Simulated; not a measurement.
# Al4Ga28O48 interface cell: relaxing cell and atoms and single point

The task, for Al4Ga28O48 interface cell: 2 runs in a chain (relaxing cell and atoms and single point).

Computed with an electronic-structure code (DFT PBEsol, scalar-relativistic, plane waves, PAW, and further levels as typed in the inputs, unless a step's input says otherwise).

**1. The system as given**

It takes space group P2/m (No. 10, monoclinic). The conventional cell has a = 12.214 Å, b = 3.037 Å, c = 23.192 Å, α = 90.00°, β = 103.83°, γ = 90.00°. Ga (site symmetry m) has 4 O at 1.83 to 1.86 Å as nearest neighbours. Ga (site symmetry m) has 6 O at 1.94 to 2.07 Å as nearest neighbours. Around O (site symmetry m) lie 3 Ga at 1.83 to 1.94 Å. O (site symmetry m) has 4 Ga at 1.86 to 2.07 Å as nearest neighbours. Only part of the 40 independent sites is listed.

As a file:

```
CELL_PARAMETERS angstrom
12.21400 0.00000 0.00000
0.00000 3.03710 0.00000
-5.54396 0.00000 22.52003
ATOMIC_POSITIONS crystal
Ga 0.09050 0.00000 0.19865
Ga 0.90950 0.00000 0.05135
Ga 0.65866 0.00000 0.07851
Ga 0.34134 0.00000 0.17150
O 0.16450 0.00000 0.02745
O 0.83550 0.00000 0.22255
O 0.17330 0.00000 0.14080
O 0.82670 0.00000 0.10920
O 0.49590 0.00000 0.06415
O 0.50410 0.00000 0.18585
Ga 0.59050 0.50000 0.19865
Ga 0.40950 0.50000 0.05135
Ga 0.15866 0.50000 0.07851
Ga 0.84134 0.50000 0.17150
O 0.66450 0.50000 0.02745
O 0.33550 0.50000 0.22255
O 0.67330 0.50000 0.14080
O 0.32670 0.50000 0.10920
O 0.99590 0.50000 0.06415
O 0.00410 0.50000 0.18585
Ga 0.09050 0.00000 0.44865
Ga 0.90950 0.00000 0.30135
Ga 0.65866 0.00000 0.32850
Ga 0.34134 0.00000 0.42150
O 0.16450 0.00000 0.27745
O 0.83550 0.00000 0.47255
O 0.17330 0.00000 0.39080
O 0.82670 0.00000 0.35920
O 0.49590 0.00000 0.31415
O 0.50410 0.00000 0.43585
Ga 0.59050 0.50000 0.44865
Ga 0.40950 0.50000 0.30135
Ga 0.15866 0.50000 0.32850
Ga 0.84134 0.50000 0.42150
O 0.66450 0.50000 0.27745
O 0.33550 0.50000 0.47255
O 0.67330 0.50000 0.39080
O 0.32670 0.50000 0.35920
O 0.99590 0.50000 0.31415
O 0.00410 0.50000 0.43585
Ga 0.09050 0.00000 0.69865
Ga 0.90950 0.00000 0.55135
Al 0.65866 0.00000 0.57851
Al 0.34134 0.00000 0.67149
O 0.16450 0.00000 0.52745
O 0.83550 0.00000 0.72255
O 0.17330 0.00000 0.64080
O 0.82670 0.00000 0.60920
O 0.49590 0.00000 0.56415
O 0.50410 0.00000 0.68585
Ga 0.59050 0.50000 0.69865
Ga 0.40950 0.50000 0.55135
Ga 0.15866 0.50000 0.57851
Ga 0.84134 0.50000 0.67149
O 0.66450 0.50000 0.52745
O 0.33550 0.50000 0.72255
O 0.67330 0.50000 0.64080
O 0.32670 0.50000 0.60920
O 0.99590 0.50000 0.56415
O 0.00410 0.50000 0.68585
Ga 0.09050 0.00000 0.94865
Ga 0.90950 0.00000 0.80135
Al 0.65866 0.00000 0.82851
Al 0.34134 0.00000 0.92149
O 0.16450 0.00000 0.77745
O 0.83550 0.00000 0.97255
O 0.17330 0.00000 0.89080
O 0.82670 0.00000 0.85920
O 0.49590 0.00000 0.81415
O 0.50410 0.00000 0.93585
Ga 0.59050 0.50000 0.94865
Ga 0.40950 0.50000 0.80135
Ga 0.15866 0.50000 0.82851
Ga 0.84134 0.50000 0.92149
O 0.66450 0.50000 0.77745
O 0.33550 0.50000 0.97255
O 0.67330 0.50000 0.89080
O 0.32670 0.50000 0.85920
O 0.99590 0.50000 0.81415
O 0.00410 0.50000 0.93585
```

**2. Relaxing cell and atoms: Al4Ga28O48 interface cell, no spin**

The input, input.yaml:

```yaml
crystal:
  lattice:
    - [12.214, 0.0, 0.0]
    - [0.0, 3.0371, 0.0]
    - [-5.5439555836, 0.0, 22.520034952]
  atoms:
    - { symbol: Ga, position: [0.0905, 0.0, 0.19865] }
    - { symbol: Ga, position: [0.9095, 0.0, 0.05135] }
    - { symbol: Ga, position: [0.65866, 0.0, 0.078505] }
    - { symbol: Ga, position: [0.34134, 0.0, 0.171495] }
    - { symbol: O, position: [0.1645, 0.0, 0.02745] }
    - { symbol: O, position: [0.8355, 0.0, 0.22255] }
    - { symbol: O, position: [0.1733, 0.0, 0.1408] }
    - { symbol: O, position: [0.8267, 0.0, 0.1092] }
    - { symbol: O, position: [0.4959, 0.0, 0.06415] }
    - { symbol: O, position: [0.5041, 0.0, 0.18585] }
    - { symbol: Ga, position: [0.5905, 0.5, 0.19865] }
    - { symbol: Ga, position: [0.4095, 0.5, 0.05135] }
    - { symbol: Ga, position: [0.15866, 0.5, 0.078505] }
    - { symbol: Ga, position: [0.84134, 0.5, 0.171495] }
    - { symbol: O, position: [0.6645, 0.5, 0.02745] }
    - { symbol: O, position: [0.3355, 0.5, 0.22255] }
    - { symbol: O, position: [0.6733, 0.5, 0.1408] }
    - { symbol: O, position: [0.3267, 0.5, 0.1092] }
    - { symbol: O, position: [0.9959, 0.5, 0.06415] }
    - { symbol: O, position: [0.0041, 0.5, 0.18585] }
    - { symbol: Ga, position: [0.0905, 0.0, 0.44865] }
    - { symbol: Ga, position: [0.9095, 0.0, 0.30135] }
    - { symbol: Ga, position: [0.65866, 0.0, 0.328505] }
    - { symbol: Ga, position: [0.34134, 0.0, 0.421495] }
    - { symbol: O, position: [0.1645, 0.0, 0.27745] }
    - { symbol: O, position: [0.8355, 0.0, 0.47255] }
    - { symbol: O, position: [0.1733, 0.0, 0.3908] }
    - { symbol: O, position: [0.8267, 0.0, 0.3592] }
    - { symbol: O, position: [0.4959, 0.0, 0.31415] }
    - { symbol: O, position: [0.5041, 0.0, 0.43585] }
    - { symbol: Ga, position: [0.5905, 0.5, 0.44865] }
    - { symbol: Ga, position: [0.4095, 0.5, 0.30135] }
    - { symbol: Ga, position: [0.15866, 0.5, 0.328505] }
    - { symbol: Ga, position: [0.84134, 0.5, 0.421495] }
    - { symbol: O, position: [0.6645, 0.5, 0.27745] }
    - { symbol: O, position: [0.3355, 0.5, 0.47255] }
    - { symbol: O, position: [0.6733, 0.5, 0.3908] }
    - { symbol: O, position: [0.3267, 0.5, 0.3592] }
    - { symbol: O, position: [0.9959, 0.5, 0.31415] }
    - { symbol: O, position: [0.0041, 0.5, 0.43585] }
    - { symbol: Ga, position: [0.0905, 0.0, 0.69865] }
    - { symbol: Ga, position: [0.9095, 0.0, 0.55135] }
    - { symbol: Al, position: [0.65866, 0.0, 0.578505] }
    - { symbol: Al, position: [0.34134, 0.0, 0.671495] }
    - { symbol: O, position: [0.1645, 0.0, 0.52745] }
    - { symbol: O, position: [0.8355, 0.0, 0.72255] }
    - { symbol: O, position: [0.1733, 0.0, 0.6408] }
    - { symbol: O, position: [0.8267, 0.0, 0.6092] }
    - { symbol: O, position: [0.4959, 0.0, 0.56415] }
    - { symbol: O, position: [0.5041, 0.0, 0.68585] }
    - { symbol: Ga, position: [0.5905, 0.5, 0.69865] }
    - { symbol: Ga, position: [0.4095, 0.5, 0.55135] }
    - { symbol: Ga, position: [0.15866, 0.5, 0.578505] }
    - { symbol: Ga, position: [0.84134, 0.5, 0.671495] }
    - { symbol: O, position: [0.6645, 0.5, 0.52745] }
    - { symbol: O, position: [0.3355, 0.5, 0.72255] }
    - { symbol: O, position: [0.6733, 0.5, 0.6408] }
    - { symbol: O, position: [0.3267, 0.5, 0.6092] }
    - { symbol: O, position: [0.9959, 0.5, 0.56415] }
    - { symbol: O, position: [0.0041, 0.5, 0.68585] }
    - { symbol: Ga, position: [0.0905, 0.0, 0.94865] }
    - { symbol: Ga, position: [0.9095, 0.0, 0.80135] }
    - { symbol: Al, position: [0.65866, 0.0, 0.828505] }
    - { symbol: Al, position: [0.34134, 0.0, 0.921495] }
    - { symbol: O, position: [0.1645, 0.0, 0.77745] }
    - { symbol: O, position: [0.8355, 0.0, 0.97255] }
    - { symbol: O, position: [0.1733, 0.0, 0.8908] }
    - { symbol: O, position: [0.8267, 0.0, 0.8592] }
    - { symbol: O, position: [0.4959, 0.0, 0.81415] }
    - { symbol: O, position: [0.5041, 0.0, 0.93585] }
    - { symbol: Ga, position: [0.5905, 0.5, 0.94865] }
    - { symbol: Ga, position: [0.4095, 0.5, 0.80135] }
    - { symbol: Ga, position: [0.15866, 0.5, 0.828505] }
    - { symbol: Ga, position: [0.84134, 0.5, 0.921495] }
    - { symbol: O, position: [0.6645, 0.5, 0.77745] }
    - { symbol: O, position: [0.3355, 0.5, 0.97255] }
    - { symbol: O, position: [0.6733, 0.5, 0.8908] }
    - { symbol: O, position: [0.3267, 0.5, 0.8592] }
    - { symbol: O, position: [0.9959, 0.5, 0.81415] }
    - { symbol: O, position: [0.0041, 0.5, 0.93585] }
scf:
  occupations: { method: fixed }
  n_extra_bands: 4
output:
  forces: true
  stress: true
  write_density: true
  write_potential: true
  elf: true
  volumetric_format: npy
kpoints:
  mp_grid: { grid: [1, 4, 1] }
hamiltonian:
  xc: pbesol
relax:
  f_tol: 0.02
  max_steps: 120
  cell: { fix: [a, b, gamma] }
```

Started as:

```
dft run input.yaml --threads 8 --pin off --max-ram 23552MiB --backend cpu --events-out ev --progress --plain --runs-dir out
```

Output:

```text
Warning: RAYON_NUM_THREADS=8 ignored (pool sized by the plan → 8); use --threads N
scf.n_extra_bands = 4 over 332 filled bands (N_el = 664.0): the run solves 336 bands
Engine: dft, x86_64-unknown-linux-gnu
Pseudopotentials: kind: paw
Pseudopotential: Ga, paw, valence charge 13, recommended cutoff 420 eV (normal), Ga.paw
Pseudopotential: O, paw, valence charge 6, recommended cutoff 420 eV (normal), O.paw
Pseudopotential: Al, paw, valence charge 3, recommended cutoff 420 eV (normal), Al.paw
Functional definition: PBEsol
  exchange = pbesol_x
  correlation = pbesol_c
Crystal: 80 atoms, lattice volume = 835.384 Å³
Basis set: ecut = 420 eV, 16235 PW (Γ), exchange–correlation on 180×48×320 points (8 copies of the dense FFT grid, shifted against one another)
Bands: 336, of which v1, the nominal top of the filled ones, is band 332 counted from 1 (331 counted from 0)
Symmetry: 4 space group operations
Space group: P2/m (ITA 10), of the structure as read, at distance tolerance 9.4e-5 Å
k-points: 3 of 4
Non-local potential: Ga, projectors of the file, l = 0: 2, l = 1: 2, l = 2: 3, l = 3: 1
Non-local potential: O, projectors of the file, l = 0: 2, l = 1: 2, l = 2: 1
Non-local potential: Al, projectors of the file, l = 0: 2, l = 1: 2, l = 2: 1
PAW form: soft (Blöchl's): semilocal exchange-correlation on the pseudo side does not see the compensation charge
PAW frozen core: Ga, regenerated for the run's functional, and the local potential with it (the file was generated under x = pbe(κ = 0.804, μ = 0.2195149727645171), c = pbe(β = 0.06672455060314922))
PAW frozen core: O, regenerated for the run's functional, and the local potential with it (the file was generated under x = pbe(κ = 0.804, μ = 0.2195149727645171), c = pbe(β = 0.06672455060314922))
PAW frozen core: Al, regenerated for the run's functional, and the local potential with it (the file was generated under x = pbe(κ = 0.804, μ = 0.2195149727645171), c = pbe(β = 0.06672455060314922))
PAW one-centre angular grid: Ga, 590 points (default); XC on 64 Gauss nodes
PAW one-centre angular grid: O, 110 points (default); XC on 64 Gauss nodes
PAW one-centre angular grid: Al, 110 points (default); XC on 64 Gauss nodes
Initial density: superposition of atomic densities (neutral atoms: chi_scale 0, normalization atom), corrected by the library's trained network
Initial wavefunctions: pseudopotential atomic-orbital guess
Functional: x = pbesol(κ = 0.804, μ = 0.12345679012345678), c = pbesol(β = 0.046)
SCF iter   1: F=—  HF=-133871.147682 eV  |F-HF|=—  |Δ(HF+E_count)|=         —  Δρ=1.59e-2  dr2=1.64e0  ethr=1.77e-3  ⟨swp⟩=4.7  Hψ=3578  notcnv=0  defer=2
preconditioner: auto → Resta (q_TF=auto, 2.626 Å⁻¹)  ε∞=6.6  [insulator: Δε(μ)=2.333 eV  Ē_g=13.930 eV  n_scr=268 (ndim 8)  ℏωp=33.1 eV  f_vac=0.009  ε∞_Penn≈6.6]
SCF iter   2: F=—  HF=-133870.667605 eV  |F-HF|=—  |Δ(HF+E_count)|=   4.80e-1  Δρ=2.14e-3  dr2=3.20e-2  ethr=2.47e-4  ⟨swp⟩=2.0  Hψ=1735  notcnv=0  defer=4
SCF iter   3: F=—  HF=-133870.666336 eV  |F-HF|=—  |Δ(HF+E_count)|=   1.27e-3  Δρ=1.14e-3  dr2=9.27e-3  ethr=4.83e-6  ⟨swp⟩=3.0  Hψ=2004  notcnv=0  defer=6
SCF iter   4: F=—  HF=-133870.667486 eV  |F-HF|=—  |Δ(HF+E_count)|=   1.15e-3  Δρ=4.48e-4  dr2=1.54e-3  ethr=1.40e-6  ⟨swp⟩=2.3  Hψ=1861  notcnv=0  defer=6
SCF iter   5: F=—  HF=-133870.666734 eV  |F-HF|=—  |Δ(HF+E_count)|=   7.52e-4  Δρ=1.32e-4  dr2=1.94e-4  ethr=2.32e-7  ⟨swp⟩=2.0  Hψ=1930  notcnv=0  defer=3
SCF iter   6: F=—  HF=-133870.666819 eV  |F-HF|=—  |Δ(HF+E_count)|=   8.55e-5  Δρ=4.43e-5  dr2=1.66e-5  ethr=2.92e-8  ⟨swp⟩=2.0  Hψ=2002  notcnv=0  defer=2
SCF iter   7: F=—  HF=-133870.667142 eV  |F-HF|=—  |Δ(HF+E_count)|=   3.23e-4  Δρ=2.06e-5  dr2=3.02e-6  ethr=2.50e-9  ⟨swp⟩=2.0  Hψ=2000  notcnv=0  defer=2
SCF iter   8: F=—  HF=-133870.667142 eV  |F-HF|=—  |Δ(HF+E_count)|=   3.28e-7  Δρ=5.19e-6  dr2=2.71e-7  ethr=4.55e-10  ⟨swp⟩=2.0  Hψ=1985  notcnv=0  defer=2
[... 156 lines left out ...]
    - { symbol: O, position: [0.4961871888442616, 4.901448399894246e-19, 0.31395153543253096] }
    - { symbol: O, position: [0.5058383386267391, -2.965873975201764e-18, 0.43705091215418906] }
    - { symbol: Ga, position: [0.5933911260540808, 0.5000000000000001, 0.45134139172133825] }
    - { symbol: Ga, position: [0.40884645283543686, 0.5000000000000001, 0.30122856370153983] }
    - { symbol: Ga, position: [0.15974662857277067, 0.5000000000000001, 0.32937326557233926] }
    - { symbol: Ga, position: [0.8418220690677132, 0.5000000000000001, 0.42204647766896786] }
    - { symbol: O, position: [0.6665218112480432, 0.5000000000000001, 0.2777547961921218] }
    - { symbol: O, position: [0.33688426644854075, 0.5000000000000001, 0.47465510385120596] }
    - { symbol: O, position: [0.6737500661473558, 0.5000000000000001, 0.39167759110797046] }
    - { symbol: O, position: [0.3278871663701633, 0.5000000000000001, 0.36036247447945396] }
    - { symbol: O, position: [0.9966431986976348, 0.5000000000000001, 0.3143143499493353] }
    - { symbol: O, position: [0.004791021809732454, 0.5000000000000001, 0.4375273820337157] }
    - { symbol: Ga, position: [0.09140795599768745, -1.4128174931482637e-19, 0.6987072063989691] }
    - { symbol: Ga, position: [0.9100384012569714, -2.719607351205126e-18, 0.5524511963252627] }
    - { symbol: Al, position: [0.6589555840712233, -3.352626004764297e-18, 0.5798625119345042] }
    - { symbol: Al, position: [0.3433745411374863, -1.91698909971049e-18, 0.6722712081357938] }
    - { symbol: O, position: [0.1678786101837843, -3.640654496786287e-18, 0.5289241375631432] }
    - { symbol: O, position: [0.8331342822568997, 3.454252353789624e-20, 0.7225360133853634] }
    - { symbol: O, position: [0.18030380700493076, -5.887513686876116e-18, 0.6431839134109004] }
    - { symbol: O, position: [0.8218856225148234, 1.6109784948872621e-18, 0.6085476986308849] }
    - { symbol: O, position: [0.502065012298037, -3.234657049966006e-18, 0.5654597451201289] }
    - { symbol: O, position: [0.5001092918586783, 3.6191742482279864e-19, 0.6857034560005191] }
    - { symbol: Ga, position: [0.5887023877726874, 0.5000000000000001, 0.6990992637891482] }
    - { symbol: Ga, position: [0.41378009787697106, 0.5000000000000001, 0.5535282525504789] }
    - { symbol: Ga, position: [0.16241545449187256, 0.5000000000000001, 0.5802055833627443] }
    - { symbol: Ga, position: [0.8393081173316357, 0.5000000000000001, 0.6711916689099862] }
    - { symbol: O, position: [0.6633496302959867, 0.5000000000000001, 0.5309462815624126] }
    - { symbol: O, position: [0.33974820761415847, 0.5000000000000001, 0.7213808904331243] }
    - { symbol: O, position: [0.670685572983724, 0.5000000000000001, 0.6398272138775344] }
    - { symbol: O, position: [0.3311151573950942, 0.5000000000000001, 0.6122159844314323] }
    - { symbol: O, position: [0.9982863115657292, 0.5000000000000001, 0.5659895054258216] }
    - { symbol: O, position: [0.0032810650912685757, 0.5000000000000001, 0.685781806294304] }
    - { symbol: Ga, position: [0.089961598743029, 2.7196073512051238e-18, 0.9475488036747379] }
    - { symbol: Ga, position: [0.9085920440023124, 1.4128174931482753e-19, 0.8012927936010311] }
    - { symbol: Al, position: [0.6566254588625139, 1.91698909971049e-18, 0.8277287918642067] }
    - { symbol: Al, position: [0.34104441592877677, 3.3526260047642967e-18, 0.9201374880654961] }
    - { symbol: O, position: [0.16686571774310074, -3.4542523537897783e-20, 0.7774639866146371] }
    - { symbol: O, position: [0.832121389816216, 3.6406544967862855e-18, 0.9710758624368574] }
    - { symbol: O, position: [0.17811437748517672, -1.6109784948872625e-18, 0.8914523013691156] }
    - { symbol: O, position: [0.8196961929950694, 5.8875136868761164e-18, 0.8568160865890999] }
    - { symbol: O, position: [0.49989070814132164, -3.619174248227994e-19, 0.814296543999481] }
    - { symbol: O, position: [0.497934987701963, 3.2346570499660056e-18, 0.9345402548798715] }
    - { symbol: Ga, position: [0.586219902123029, 0.5000000000000001, 0.9464717474495214] }
    - { symbol: Ga, position: [0.41129761222731265, 0.5000000000000001, 0.800900736210852] }
    - { symbol: Ga, position: [0.1606918826683645, 0.5000000000000001, 0.8288083310900143] }
    - { symbol: Ga, position: [0.8375845455081274, 0.5000000000000001, 0.9197944166372558] }
    - { symbol: O, position: [0.6602517923858418, 0.5000000000000001, 0.7786191095668762] }
    - { symbol: O, position: [0.33665036970401346, 0.5000000000000001, 0.9690537184375876] }
    - { symbol: O, position: [0.6688848426049059, 0.5000000000000001, 0.887784015568568] }
    - { symbol: O, position: [0.3293144270162764, 0.5000000000000001, 0.8601727861224662] }
    - { symbol: O, position: [0.9967189349087316, 0.5000000000000001, 0.8142181937056963] }
    - { symbol: O, position: [0.001713688434270777, 0.5000000000000001, 0.9340104945741787] }
```

Wall time 61 s (8 threads of Intel Xeon 6975P-C (Granite Rapids), shared host); peak memory 4.7 GiB.

The steps of the relaxation:

| step | energy from step 1 (eV/cell) | largest force component (eV/Å) | pressure (GPa) | volume (Å³) |
| --- | --- | --- | --- | --- |
| 1 | 0.0000 | 1.1156 | -0.28 | 835.38 |
| 2 | -0.4013 | 0.6191 | -0.24 | 833.93 |
| 3 | -0.5122 | 0.1106 | -0.35 | 833.46 |
| 4 | -0.4783 | 0.5835 | -0.38 | 833.41 |
| 5 | -0.5134 | 0.1153 | -0.47 | 833.66 |
| 6 | -0.5171 | 0.0514 | -0.41 | 833.58 |
| 7 | -0.5178 | 0.0103 | -0.44 | 833.64 |
| 8 | -0.5072 | 0.0105 | -0.45 | 833.64 |

Step 1 is the start. Step 8 repeats the geometry before it on a plane-wave basis chosen anew for that cell, so its energy need not be comparable with the rows above. Step 4 was tried and not accepted.

|  | before | after | change |
| --- | --- | --- | --- |
| a (Å) | 12.214 | 12.214 | 0.0 % |
| b (Å) | 3.037 | 3.037 | 0.0 % |
| c (Å) | 23.192 | 23.149 | -0.2 % |
| β (°) | 103.83 | 103.87 | 0.0 % |
| volume (Å³/atom) | 10.44 | 10.42 | -0.2 % |
| shortest distance (Å) | 1.832 | 1.834 | +0.1 % |
| space group (0.01 Å) | P2/m | P2/m | same |

The run keeps the 4 symmetry operations of the start, so it could not have lowered the symmetry.

Density in a lattice plane of the grid's cell (edges 12.21 and 23.15 Å, at 0.000 of the third edge), which holds Ga and O and Al.

Ten even steps from ' ' (0.03 e/Å³) to '@' (42.08 e/Å³):
```
  @@        ..          
    ..                  
                    ..  
            ..        @@
                        
  @@        ..          
    ..                  
                    ..  
            ..        @@
                        
  @@        ..          
    ..  ..              
                ..  ..  
            ..        @@
                        
  @@        ..          
    ..  ..              
                ..  ..  
            ..        @@
                        
```
Columns run along the first of these edges and rows up along the second, over one cell in 12 and 20 even steps from the bottom left corner. Atoms in the plane (fractional): Ga at (0.09, 0.20), Ga at (0.91, 0.05), Ga at (0.66, 0.08), Ga at (0.34, 0.17), O at (0.17, 0.03), O at (0.83, 0.22), O at (0.17, 0.14), O at (0.83, 0.11), O at (0.49, 0.06), O at (0.50, 0.19), Ga at (0.09, 0.45), Ga at (0.91, 0.30), Ga at (0.66, 0.33), Ga at (0.34, 0.42), O at (0.17, 0.28), O at (0.83, 0.47), O at (0.17, 0.39), O at (0.83, 0.36), O at (0.50, 0.31), O at (0.51, 0.44), Ga at (0.09, 0.70), Ga at (0.91, 0.55), Al at (0.66, 0.58), Al at (0.34, 0.67), O at (0.17, 0.53), O at (0.83, 0.72), O at (0.18, 0.64), O at (0.82, 0.61), O at (0.50, 0.57), O at (0.50, 0.69), Ga at (0.09, 0.95), Ga at (0.91, 0.80), Al at (0.66, 0.83), Al at (0.34, 0.92), O at (0.17, 0.78), O at (0.83, 0.97), O at (0.18, 0.89), O at (0.82, 0.86), O at (0.50, 0.81), O at (0.50, 0.93).

ELF in the same plane.

Ten even steps from '0' (0.01) to '9' (0.83):
```
112005850792
026905900040
015000950962
129605750121
049200000294
112105750692
026905900051
004000950962
129705850021
049100000295
122012760692
035602900061
015000920563
129606821022
049100000194
122012860692
036502900051
016000920653
129606721022
059200000194
```
Columns run along the first of these edges and rows up along the second, over one cell in 12 and 20 even steps from the bottom left corner. Atoms in the plane (fractional): Ga at (0.09, 0.20), Ga at (0.91, 0.05), Ga at (0.66, 0.08), Ga at (0.34, 0.17), O at (0.17, 0.03), O at (0.83, 0.22), O at (0.17, 0.14), O at (0.83, 0.11), O at (0.49, 0.06), O at (0.50, 0.19), Ga at (0.09, 0.45), Ga at (0.91, 0.30), Ga at (0.66, 0.33), Ga at (0.34, 0.42), O at (0.17, 0.28), O at (0.83, 0.47), O at (0.17, 0.39), O at (0.83, 0.36), O at (0.50, 0.31), O at (0.51, 0.44), Ga at (0.09, 0.70), Ga at (0.91, 0.55), Al at (0.66, 0.58), Al at (0.34, 0.67), O at (0.17, 0.53), O at (0.83, 0.72), O at (0.18, 0.64), O at (0.82, 0.61), O at (0.50, 0.57), O at (0.50, 0.69), Ga at (0.09, 0.95), Ga at (0.91, 0.80), Al at (0.66, 0.83), Al at (0.34, 0.92), O at (0.17, 0.78), O at (0.83, 0.97), O at (0.18, 0.89), O at (0.82, 0.86), O at (0.50, 0.81), O at (0.50, 0.93).

Both are smooth fields of the valence electrons: close to the nuclei they are not physical.

The highest ELF values outside the cores: 0.87 on the O–Al line, 0.7 Å from O; 0.87 beside O, off the lines to its neighbours, 0.6 Å from O; 0.85 in the shell around O, 0.6 Å from O.

(Part 1 of 2 ends here.)
